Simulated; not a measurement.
# FeF3: one candidate structure, part 2 of 3

Where does FeF3 go from the start given, Cu3Au (L1_2) type (Pm-3m, No. 221)?

DFT PBE, scalar-relativistic, plane waves, PAW.

## Step 4: Full relaxation

Contents of input.yaml:

```yaml
crystal:
  lattice:
    - [3.3503367157, 0.0, 0.0]
    - [0.0, 3.3503367157, 0.0]
    - [0.0, 0.0, 3.3503367157]
  atoms:
    - { symbol: Fe, position: [0.0, 0.0, 0.0], spin: 4.43 }
    - { symbol: F, position: [0.0, 0.5, 0.5], spin: 0.31 }
    - { symbol: F, position: [0.5, 0.0, 0.5], spin: 0.31 }
    - { symbol: F, position: [0.5, 0.5, 0.0], spin: 0.31 }
basis:
  ecutwfc: 420
kpoints:
  mp_grid: { grid: [14, 14, 14] }
hamiltonian:
  xc: pbe
scf:
  occupations: { method: gaussian, width: 0.1 }
output:
  forces: true
  stress: true
  eigenvalues: true
  populations: true
magnetization:
  spin_polarized: true
relax:
  adjacent_minimum: "off"
  f_tol: 0.01
  max_steps: 80
  cell: { stress_tol: 0.05 }
```

Command:

```
dft run input.yaml --threads 1 --pin off --max-ram 2560MiB --backend cpu --events-out ev --progress --plain --runs-dir out
```

Output, cut to the lines that bear on the results:

```text
Warning: where an SCF of this run starts from atoms to list the orders of its open shells, Fe (site 0, from 0) starts with 4.00 μB on its 3d shell, in the place of the 4.43 μB that the deck gives it: its open shells can hold no more by Hund's first rule. To start from spheres of the given [...]
Warning: RAYON_NUM_THREADS=1 ignored (pool sized by the plan → 1); use --threads N
[...]
Pseudopotentials: kind: paw
Pseudopotential: Fe, paw, valence charge 16, recommended cutoff 420 eV (normal), Fe.paw
Pseudopotential: F, paw, valence charge 7, recommended cutoff 420 eV (normal), F.paw
[...]
  cell:  # Å, volume = 37.6067 Å³
    - [3.3503367157, 0.0, 0.0]
    - [0.0, 3.3503367157, 0.0]
    - [0.0, 0.0, 3.3503367157]
  atoms:
    - { symbol: Fe, position: [0.0, 0.0, 0.0] }
    - { symbol: F, position: [0.0, 0.5000000000000001, 0.5000000000000001] }
    - { symbol: F, position: [0.5000000000000001, 0.0, 0.5000000000000001] }
    - { symbol: F, position: [0.5000000000000001, 0.5000000000000001, 0.0] }
--- Löwdin populations: 4 sites ---
  site symbol       q [e]    m [muB]
     0     Fe     14.3517     4.0512
     1      F      7.5039     0.3097
     2      F      7.5039     0.3097
     3      F      7.5039     0.3097
  spilling = 0.003689 (of n_electrons = 37.000000)
```

Run time: 35 s. Hardware: 1 thread of Intel Xeon Platinum 8375C at 2.90GHz (Ice Lake), shared host; peak memory 0.52 GiB.

The steps of the relaxation:

| step | energy from step 1 (eV/cell) | largest force component (eV/Å) | pressure (GPa) | volume (Å³) |
| --- | --- | --- | --- | --- |
| 1 | 0.0000 | 0.0000 | 0.00 | 37.61 |
| 2 | 0.0000 | 0.0000 | 0.00 | 37.61 |

Step 1 is the start. Step 2 repeats the geometry before it on a plane-wave basis chosen anew for that cell, so its energy need not be comparable with the rows above.

|  | before | after | change |
| --- | --- | --- | --- |
| a (Å) | 3.350 | 3.350 | 0.0 % |
| b (Å) | 3.350 | 3.350 | 0.0 % |
| c (Å) | 3.350 | 3.350 | 0.0 % |
| volume (Å³/atom) | 9.40 | 9.40 | 0.0 % |
| shortest distance (Å) | 2.369 | 2.369 | 0.0 % |
| space group (0.01 Å) | Pm-3m | Pm-3m | same |

Forces and stress were held to the start's 48 operations: a distortion of lower symmetry was not tested.

By site:

```csv
atom,moment in the atom's sphere (μB),Löwdin electrons
Fe1,4.02,14.35
F2,0.28,7.50
F3,0.28,7.50
F4,0.28,7.50
```

(Continued in part 3 of 3.)
